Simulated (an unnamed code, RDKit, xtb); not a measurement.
# Isomers of CH7NO2Si2, a sample narrowed down

Which of a sample of isomers of CH7NO2Si2 is the most stable in the gas at 298.15 K, and what are its properties? The sample is small against all isomers, and the most stable one of this formula need not be in it.

Plan: many cheap relaxations first (GFN2-xTB), then density-functional screening, relaxation at r2SCAN-D4/def2-SVP, vibrations (at GFN2-xTB) and a final energy. The numbers are computed, not measured.

## Step 1: Drawing up candidates

Isomers were taken from a list of plausible structures; this is a sample, not all of them. That gives 4 candidates.

```csv
label,SMILES,spin
c269,O=C[SiH2]N(O)[SiH3],singlet
c487,O=C[Si@@H](O)N[SiH3],singlet
c795,O=C[SiH2]N[SiH2]O,singlet
c995,O=CN([SiH3])[SiH2]O,singlet
```

Candidates are built by distance geometry, with a force field where one applies, in up to four conformers (letters a to d).

## Step 2: Cheap relaxation of all starts

All 14 starts are relaxed the same way. One of them, c995a (taken from a list of positional isomers, embedded by distance geometry and MMFF94), in full:

Contents of start.xyz:

```xyz
13
c995a
C     -0.029180    -2.648868    -1.087619
N     -0.252782    -2.765324     0.204985
O      1.056172    -2.302991    -1.607675
O      2.396022    -2.563087     0.793721
Si    -1.839919    -3.145581     0.819677
Si     0.883542    -2.349055     1.433371
H     -0.874274    -2.866849    -1.764303
H     -1.832825    -4.412761     1.576432
H     -2.365948    -2.009139     1.638723
H     -2.737132    -3.318494    -0.351676
H      0.757076    -3.198339     2.620842
H      0.700156    -0.923997     1.800435
H      2.440893    -2.412981    -0.153877
```

On the command line:

```sh
$ xtb start.xyz --gfn 2 --opt
```

Standard output, cut to the lines that bear on the results:

```text
* xtb version 6.7.1
[...]
          :  # basis functions                  43          :
[...]
          :  # electrons                        36          :
[...]
          :  Hamiltonian                  GFN2-xTB          :
[...]
          :  net charge                          0          :
          :  unpaired electrons                  0          :
[...]
   *** convergence criteria satisfied after 13 iterations ***
[...]
   *** GEOMETRY OPTIMIZATION CONVERGED AFTER 8 ITERATIONS ***
[...]
   *** convergence criteria satisfied after 3 iterations ***
[...]
         ::                     SUMMARY                     ::
         :::::::::::::::::::::::::::::::::::::::::::::::::::::
         :: total energy             -20.340275679329 Eh    ::
         :: gradient norm              0.000632163091 Eh/a0 ::
         :: HOMO-LUMO gap              4.721397214754 eV    ::
         ::.................................................::
         :: SCC energy               -20.518201239865 Eh    ::
         :: -> isotropic ES            0.089045232284 Eh    ::
         :: -> anisotropic ES         -0.001712504396 Eh    ::
         :: -> anisotropic XC         -0.002843605583 Eh    ::
         :: -> dispersion             -0.010090859428 Eh    ::
         :: repulsion energy           0.177925560536 Eh    ::
         :: add. restraining           0.000000000000 Eh    ::
         :: total charge              -0.000000000000 e     ::
         :::::::::::::::::::::::::::::::::::::::::::::::::::::
[...]
        18        2.0000           -0.4022136             -10.9448 (HOMO)
        19                         -0.2287054              -6.2234 (LUMO)
[...]
     #   Z          covCN         q      C6AA      α(0)
     1   6 C        2.838     0.267    22.494     7.772
     2   7 N        2.548    -0.395    30.261     8.170
     3   8 O        0.857    -0.442    22.530     6.364
     4   8 O        1.575    -0.452    21.941     6.321
     5  14 Si       3.770     0.503    96.845    18.832
     6  14 Si       3.642     0.578    95.704    18.761
     7   1 H        0.923    -0.019     3.410     2.888
     8   1 H        0.919    -0.078     4.838     3.440
     9   1 H        0.919    -0.080     4.912     3.466
    10   1 H        0.919    -0.085     5.057     3.517
    11   1 H        0.921    -0.080     4.923     3.470
    12   1 H        0.919    -0.073     4.703     3.392
    13   1 H        0.816     0.355     0.575     1.190
[...]
     #   Z sym  total        # sym  WBO       # sym  WBO       # sym  WBO
 ---------------------------------------------------------------------------
     1   6 C    3.950 --     3 O    1.696     2 N    1.336     7 H    0.932
     2   7 N    3.414 --     1 C    1.336     5 Si   0.923     6 Si   0.800
                             3 O    0.174
     3   8 O    2.027 --     1 C    1.696     2 N    0.174
     4   8 O    2.237 --     6 Si   1.293    13 H    0.822
     5  14 Si   3.622 --     2 N    0.923     9 H    0.897     8 H    0.896
                            10 H    0.893
     6  14 Si   3.867 --     4 O    1.293    11 H    0.884    12 H    0.880
                             2 N    0.800
     7   1 H    1.000 --     1 C    0.932
     8   1 H    0.994 --     5 Si   0.896
     9   1 H    0.994 --     5 Si   0.897
    10   1 H    0.992 --     5 Si   0.893
[...]
molecular dipole:
                 x           y           z       tot (Debye)
 q only:       -0.977      -0.128       1.099
   full:       -1.136      -0.145       0.652       3.348
molecular quadrupole (traceless):
[...]
          | TOTAL ENERGY              -20.340275679329 Eh   |
          | GRADIENT NORM               0.000632163091 Eh/α |
          | HOMO-LUMO GAP               4.721397214754 eV   |
           -------------------------------------------------
[...]
```

Hardware: 2 threads of AMD EPYC (Zen 3), shared host.

## Step 3: What the search left

14 of the 14 relaxations converged. 14 distinct structures remain:

```csv
label,start,SMILES after,spin,energy (kcal/mol)
c995a,drawn,O=CN([SiH3])[SiH2]O,singlet,0.0
c995b,drawn,O=CN([SiH3])[SiH2]O,singlet,0.6
c795a,drawn,O=C[SiH2]N[SiH2]O,singlet,34.4
c795d,drawn,O=C[SiH2]N[SiH2]O,singlet,37.9
c795b,drawn,O=C[SiH2]N[SiH2]O,singlet,39.0
c795c,drawn,O=C[SiH2]N[SiH2]O,singlet,39.4
c487d,drawn,O=C[Si@@H](O)N[SiH3],singlet,40.3
c487b,drawn,O=C[Si@@H](O)N[SiH3],singlet,40.4
c487a,drawn,O=C[Si@@H](O)N[SiH3],singlet,40.4
c487c,drawn,O=C[Si@@H](O)N[SiH3],singlet,40.5
c269d,drawn,O=C[SiH2]N(O)[SiH3],singlet,104.3
c269b,drawn,O=C[SiH2]N(O)[SiH3],singlet,104.9
c269c,drawn,O=C[SiH2]N(O)[SiH3],singlet,105.8
c269a,drawn,O=C[SiH2]N(O)[SiH3],singlet,106.1
```

## Step 4: Screening with a density functional

A choice of the minima (the low ones first, few conformers of a pattern, up to a cap) and the lowest that fell apart get a single point at r2SCAN-D4/def2-SVP on the tight-binding geometry, and one at HF/STO-3G for comparison. The lowest singlets are also tried as triplets at the same geometry (label ending in t). Within 40 kcal/mol but not screened, among others: c795b, c795c. The first, c995a:

Contents of input.yaml:

```yaml
crystal:
  periodic: [false, false, false]
  atoms:
    - {symbol: C, position_ang: [-0.016312, -2.645031, -1.046755]}
    - {symbol: "N", position_ang: [-0.323900, -2.703220, 0.256278]}
    - {symbol: O, position_ang: [1.061158, -2.339599, -1.511064]}
    - {symbol: O, position_ang: [2.407852, -2.536305, 0.785624]}
    - {symbol: Si, position_ang: [-1.928539, -3.139747, 0.800162]}
    - {symbol: Si, position_ang: [0.959137, -2.300277, 1.434793]}
    - {symbol: H, position_ang: [-0.856227, -2.910751, -1.712590]}
    - {symbol: H, position_ang: [-1.808687, -4.381189, 1.561202]}
    - {symbol: H, position_ang: [-2.410112, -2.034256, 1.624904]}
    - {symbol: H, position_ang: [-2.743073, -3.317886, -0.398563]}
    - {symbol: H, position_ang: [0.815619, -3.261526, 2.516366]}
    - {symbol: H, position_ang: [0.703295, -0.906541, 1.790941]}
    - {symbol: H, position_ang: [2.441589, -2.441138, -0.178264]}
basis:
  gaussian: {orbitals: def2-SVP}
output: {orbitals: {seedname: orbitals}}
hamiltonian: {xc: r2scan, dispersion: d4}
scf: {lower_state_search: off}
```

On the command line:

```sh
$ dft run input.yaml --threads 2 --pin off --max-ram 5220MiB --events-out events.jsonl --progress --plain --runs-dir runs
```

Standard output, cut to the lines that bear on the results:

```text
Warning: RAYON_NUM_THREADS=2 ignored (pool sized by the plan → 2); use --threads N
Functional definition: r2SCAN
  name "r2SCAN"
[...]
1414 factors; their error is unknown
[...]
mean field -22477.51005352 eV, -826.0332586633 hartree, gradient 6.3e-6 eV, S^2 0.000000; 0 other end points of the search recorded, 0 dependent functions left out
reference -22477.51006436 eV, -826.0332590616 hartree; 32, 32 occupied and 95, 95 virtual orbitals, 1414 factors
Total energy: -22477.59629969 eV, -826.0364281517 hartree
Checks for a lower state left out: stability, starts, cluster_reference, orbital_swaps, neighbouring_geometries, increment
```

Run time: 6.9 s. Hardware: 2 threads of AMD EPYC (Zen 3), shared host; peak memory 0.17 GiB.

Relative energies in kcal/mol, each column from its lowest structure that stays in one piece:

```csv
label,SMILES,spin,GFN2-xTB,HF/STO-3G,r2SCAN-D4/def2-SVP
c995a,O=CN([SiH3])[SiH2]O,singlet,0.0,0.0,0.0
c995b,O=CN([SiH3])[SiH2]O,singlet,0.6,5.9,2.8
c795a,O=C[SiH2]N[SiH2]O,singlet,34.4,10.0,14.1
c795d,O=C[SiH2]N[SiH2]O,singlet,37.9,10.8,17.0
c795at,O=C[SiH2]N[SiH2]O,triplet,–,–,71.7
c995at,O=CN([SiH3])[SiH2]O,triplet,–,–,116.8
```

Measured from c995a, GFN2-xTB misplaces c795d by 21 kcal/mol against r2SCAN-D4/def2-SVP, so minima dropped on its energies alone could hide the lowest isomer.

## Step 5: Relaxing the best candidates

3 candidates are relaxed at r2SCAN-D4/def2-SVP (chosen among the lowest in one piece, one conformer a pattern, with other spins of them). The first, c995a:

Contents of input.yaml:

```yaml
crystal:
  periodic: [false, false, false]
  atoms:
    - symbol: C
      position_ang: [-0.016312, -2.645031, -1.046755]
    - symbol: N
      position_ang: [-0.323900, -2.703220, 0.256278]
    - symbol: O
      position_ang: [1.061158, -2.339599, -1.511064]
    - symbol: O
      position_ang: [2.407852, -2.536305, 0.785624]
    - symbol: Si
      position_ang: [-1.928539, -3.139747, 0.800162]
    - symbol: Si
      position_ang: [0.959137, -2.300277, 1.434793]
    - symbol: H
      position_ang: [-0.856227, -2.910751, -1.712590]
    - symbol: H
      position_ang: [-1.808687, -4.381189, 1.561202]
    - symbol: H
      position_ang: [-2.410112, -2.034256, 1.624904]
    - symbol: H
      position_ang: [-2.743073, -3.317886, -0.398563]
    - symbol: H
      position_ang: [0.815619, -3.261526, 2.516366]
    - symbol: H
      position_ang: [0.703295, -0.906541, 1.790941]
    - symbol: H
      position_ang: [2.441589, -2.441138, -0.178264]
basis:
  gaussian:
    orbitals: def2-SVP
hamiltonian:
  xc: {name: r2SCAN}
  dispersion: d4
scf:
  lower_state_search: "off"
relax:
  f_tol: 0.006
```

On the command line:

```sh
$ dft run input.yaml --threads 2 --pin off --max-ram 5220MiB --events-out events.jsonl --progress --plain --runs-dir runs
```

Standard output, cut to the lines that bear on the results:

```text
Warning: RAYON_NUM_THREADS=2 ignored (pool sized by the plan → 2); use --threads N
[...]
[... 2 set-up lines as earlier in the session ...]
[...]
1414 factors; their error is unknown
[...]
mean field -22477.51005314 eV, -826.0332586494 hartree, gradient 3.5e-6 eV, S^2 0.000000; 0 other end points of the search recorded, 0 dependent functions left out
[...]
reference -22477.51006398 eV, -826.0332590477 hartree; 32, 32 occupied and 95, 95 virtual orbitals, 1414 factors
relax step   1: F+E_penalty+E_count = -22477.59628847 eV  Δ(F+E_penalty+E_count) = +0.000e0 eV  max|allowed force component| = 1.421e0 eV/Å  Δτ_max = 0.0000 Å  (18 SCF iters, accepted)
[...]
relax step   4: F+E_penalty+E_count = -22477.80631924 eV  Δ(F+E_penalty+E_count) = -2.457e-2 eV  max|allowed force component| = 3.282e-1 eV/Å  Δτ_max = 0.2000 Å  (21 SCF iters, accepted)
[...]
Atom 4 at    -1.931557    -3.312318     0.817593 Å, force    -0.000178     0.000079     0.000100 eV/Å
Atom 5 at     0.986805    -2.199838     1.334147 Å, force     0.000267     0.000025    -0.001440 eV/Å
Atom 6 at    -0.906454    -2.647972    -1.787119 Å, force     0.000122     0.000309    -0.001769 eV/Å
Atom 7 at    -1.722437    -4.645455     1.448801 Å, force     0.000118     0.000174    -0.000056 eV/Å
Atom 8 at    -2.548499    -2.392961     1.814736 Å, force    -0.000339    -0.000292     0.000031 eV/Å
Atom 9 at    -2.805326    -3.438064    -0.382791 Å, force     0.000104     0.000060     0.000346 eV/Å
Atom 10 at     0.576823    -2.676753     2.679608 Å, force    -0.000002    -0.000195     0.000181 eV/Å
Atom 11 at     1.122114    -0.719176     1.304419 Å, force     0.000015     0.000281    -0.000157 eV/Å
Atom 12 at     2.630747    -2.802364     0.009527 Å, force    -0.000884     0.000522     0.000685 eV/Å
Dipole moment:    -0.496535    -0.076548     0.052007 e Å
Checks for a lower state left out: stability, starts, cluster_reference, orbital_swaps, neighbouring_geometries, increment
```

It took 2.3 min on 2 threads of AMD EPYC (Zen 3), shared host; peak memory 0.18 GiB.

Energy change by step (eV): 0.0000, -0.1646, -0.1855, -0.2100, -0.2233, -0.2472, -0.2400, -0.2577, -0.2592, -0.2599, -0.2603, -0.2603, -0.2603, -0.2603.

After the run. Bond lengths: C1–N2 1.374 Å, C1–O3 1.221 Å, N2–Si5 1.774 Å, N2–Si6 1.801 Å, O4–Si6 1.652 Å, C1–H7 1.117 Å, Si5–H8 1.490 Å, Si5–H9 1.490 Å, Si5–H10 1.490 Å, Si6–H11 1.485 Å, Si6–H12 1.487 Å, O4–H13 0.970 Å. Some angles: C1–N2–Si5 123.7°, C1–N2–Si6 111.6°, Si5–N2–Si6 124.7°, N2–C1–O3 122.6°, N2–Si6–O4 111.7°, N2–C1–H7 115.4°, O3–C1–H7 122.0°, N2–Si5–H8 110.5°, N2–Si5–H9 109.7°, N2–Si5–H10 106.7°.

## Step 6: Ranking at r2SCAN-D4/def2-SVP

```csv
label,spin,r2SCAN-D4/def2-SVP (kcal/mol),"r2SCAN-D4/def2-SVP, relaxed (kcal/mol)",time
c995a,singlet,0.0,0.0,2.3 min
c795a,singlet,14.1,15.4,2.2 min
c795at,triplet,71.7,64.4,7.2 min
```

c995a: Bond lengths: C1–N2 1.374 Å, C1–O3 1.221 Å, N2–Si5 1.774 Å, N2–Si6 1.801 Å, O4–Si6 1.652 Å, C1–H7 1.117 Å, Si5–H8 1.490 Å, Si5–H9 1.490 Å, Si5–H10 1.490 Å, Si6–H11 1.485 Å, Si6–H12 1.487 Å, O4–H13 0.970 Å. Some angles: C1–N2–Si5 123.7°, C1–N2–Si6 111.6°, Si5–N2–Si6 124.7°, N2–C1–O3 122.6°, N2–Si6–O4 111.7°, N2–C1–H7 115.4°, O3–C1–H7 122.0°, N2–Si5–H8 110.5°, N2–Si5–H9 109.7°, N2–Si5–H10 106.7°.

c795a: Bond lengths: C1–O3 1.219 Å, C1–Si5 1.945 Å, N2–Si5 1.729 Å, N2–Si6 1.753 Å, O4–Si6 1.654 Å, C1–H7 1.130 Å, Si5–H8 1.493 Å, Si5–H9 1.494 Å, N2–H10 1.018 Å, Si6–H11 1.496 Å, Si6–H12 1.488 Å, O4–H13 0.980 Å. Some angles: O3–C1–Si5 123.6°, C1–Si5–N2 111.8°, Si5–N2–Si6 124.2°, N2–Si6–O4 106.4°, O3–C1–H7 117.9°, Si5–C1–H7 118.5°, C1–Si5–H8 106.4°, C1–Si5–H9 104.9°, N2–Si5–H8 109.7°, N2–Si5–H9 113.9°.

c795at: Bond lengths: C1–O3 1.272 Å, C1–Si5 1.912 Å, N2–Si5 1.736 Å, N2–Si6 1.761 Å, O4–Si6 1.656 Å, C1–H7 1.109 Å, Si5–H8 1.490 Å, Si5–H9 1.490 Å, N2–H10 1.020 Å, Si6–H11 1.495 Å, Si6–H12 1.485 Å, O4–H13 0.973 Å. Some angles: O3–C1–Si5 118.4°, C1–Si5–N2 109.4°, Si5–N2–Si6 122.8°, N2–Si6–O4 108.1°, O3–C1–H7 121.3°, Si5–C1–H7 115.7°, C1–Si5–H8 103.9°, C1–Si5–H9 111.4°, N2–Si5–H8 110.4°, N2–Si5–H9 108.3°.

## Step 7: Are they minima? Harmonic frequencies

The lowest few in one piece go on as finalists. In this search the thermal terms come from GFN2-xTB at its own nearest minimum. The first, c995a:

Contents of start.xyz:

```xyz
13
c995a
C     -0.085770    -2.423211    -1.064200
N     -0.388330    -2.640536     0.258304
O      1.004653    -2.013355    -1.430841
O      2.369030    -3.005461     0.920849
Si    -1.931557    -3.312318     0.817593
Si     0.986805    -2.199838     1.334147
H     -0.906454    -2.647972    -1.787119
H     -1.722437    -4.645455     1.448801
H     -2.548499    -2.392961     1.814736
H     -2.805326    -3.438064    -0.382791
H      0.576823    -2.676753     2.679608
H      1.122114    -0.719176     1.304419
H      2.630747    -2.802364     0.009527
```

On the command line:

```sh
$ xtb start.xyz --gfn 2 --ohess tight
```

Standard output, cut to the lines that bear on the results:

```text
* xtb version 6.7.1
[...]
          :  # basis functions                  43          :
[...]
          :  # electrons                        36          :
[...]
          :  Hamiltonian                  GFN2-xTB          :
[...]
          :  net charge                          0          :
          :  unpaired electrons                  0          :
[...]
   *** convergence criteria satisfied after 13 iterations ***
[...]
   *** GEOMETRY OPTIMIZATION CONVERGED AFTER 13 ITERATIONS ***
[...]
   *** convergence criteria satisfied after 3 iterations ***
[...]
         ::                     SUMMARY                     ::
         :::::::::::::::::::::::::::::::::::::::::::::::::::::
         :: total energy             -20.340971203325 Eh    ::
         :: gradient norm              0.000134120966 Eh/a0 ::
         :: HOMO-LUMO gap              4.822801198576 eV    ::
         ::.................................................::
         :: SCC energy               -20.522134229824 Eh    ::
         :: -> isotropic ES            0.088553989347 Eh    ::
         :: -> anisotropic ES          0.000147766886 Eh    ::
         :: -> anisotropic XC         -0.002389598243 Eh    ::
         :: -> dispersion             -0.010072156917 Eh    ::
         :: repulsion energy           0.181163026499 Eh    ::
         :: add. restraining           0.000000000000 Eh    ::
         :: total charge              -0.000000000000 e     ::
         :::::::::::::::::::::::::::::::::::::::::::::::::::::
[...]
        18        2.0000           -0.4033073             -10.9745 (HOMO)
        19                         -0.2260725              -6.1517 (LUMO)
[...]
molecular dipole:
                 x           y           z       tot (Debye)
 q only:       -0.662      -0.289       0.939
   full:       -0.807      -0.300       0.369       2.380
molecular quadrupole (traceless):
[...]
          | TOTAL ENERGY              -20.340971203325 Eh   |
          | TOTAL ENTHALPY            -20.251051027893 Eh   |
          | TOTAL FREE ENERGY         -20.294895199090 Eh   |
          | GRADIENT NORM               0.000134095862 Eh/α |
[...]
```

## Step 8: Thermal terms of the finalists

As xtb prints them, at 298.15 K, with its own treatment of low modes:

```csv
label,SMILES,spin,lowest mode (cm⁻¹),zero-point (kcal/mol),G − E (kcal/mol)
c995a,O=CN([SiH3])[SiH2]O,singlet,67,50.1,28.9
c795a,O=C[SiH2]N[SiH2]O,singlet,50,50.3,29.1
c795at,O=C[SiH2]N[SiH2]O,triplet,47,49.1,27.9
```

## Step 9: The final energy

Single points at CCSD(T)/def2-SVP + MP2/def2-TZVPP - MP2/def2-SVP on the refined geometries decide the order.

c995a, CCSD(T)/def2-SVP:

Contents of input.yaml:

```yaml
crystal:
  periodic: [false, false, false]
  atoms:
    - {symbol: C, position_ang: [-0.085770, -2.423211, -1.064200]}
    - {symbol: "N", position_ang: [-0.388330, -2.640536, 0.258304]}
    - {symbol: O, position_ang: [1.004653, -2.013355, -1.430841]}
    - {symbol: O, position_ang: [2.369030, -3.005461, 0.920849]}
    - {symbol: Si, position_ang: [-1.931557, -3.312318, 0.817593]}
    - {symbol: Si, position_ang: [0.986805, -2.199838, 1.334147]}
    - {symbol: H, position_ang: [-0.906454, -2.647972, -1.787119]}
    - {symbol: H, position_ang: [-1.722437, -4.645455, 1.448801]}
    - {symbol: H, position_ang: [-2.548499, -2.392961, 1.814736]}
    - {symbol: H, position_ang: [-2.805326, -3.438064, -0.382791]}
    - {symbol: H, position_ang: [0.576823, -2.676753, 2.679608]}
    - {symbol: H, position_ang: [1.122114, -0.719176, 1.304419]}
    - {symbol: H, position_ang: [2.630747, -2.802364, 0.009527]}
basis:
  gaussian: {orbitals: def2-SVP}
correlation: {method: ccsd_t, frozen_orbitals: {C: 1, Si: 5, H: 0, "N": 1, O: 1}}
```

On the command line:

```sh
$ dft run input.yaml --threads 2 --pin off --max-ram 5220MiB --events-out events.jsonl --progress --plain --runs-dir runs
```

Standard output, cut to the lines that bear on the results:

```text
Warning: RAYON_NUM_THREADS=2 ignored (pool sized by the plan → 2); use --threads N
Functional definition: HF
  name "HF"
[...]
1237 factors; integrals over basis functions are off by at most 1.2e-3 eV
[...]
mean field -22414.36738074 eV, -823.7128082383 hartree, gradient 1.9e-6 eV, S^2 0.000000; 0 other end points of the search recorded, 0 dependent functions left out
14 core orbitals not correlated: weight in the atoms' cores, before any rotation towards them, 1.000 or more for the frozen orbitals, at most 0.000 for the correlated occupied ones
reference -22414.36738074 eV, -823.7128082383 hartree; 18, 18 occupied and 95, 95 virtual orbitals, 1237 factors
second order -23.40033862 eV of doubles, -0.00000000 eV of singles
cycle   1  -23.90612466 eV  change   -5.1e-1 eV  update   1.3e-1
[...]
cycle   9  -24.81052262 eV  change   -5.3e-6 eV  update   2.9e-5
perturbative correction -0.73096511 eV, -0.0268624725 hartree
Total energy: -22439.90886847 eV, -824.6514405998 hartree
```

Run time: 59 s. Hardware: 2 threads of AMD EPYC (Zen 3), shared host; peak memory 0.78 GiB.

[end of part 1 of 2]
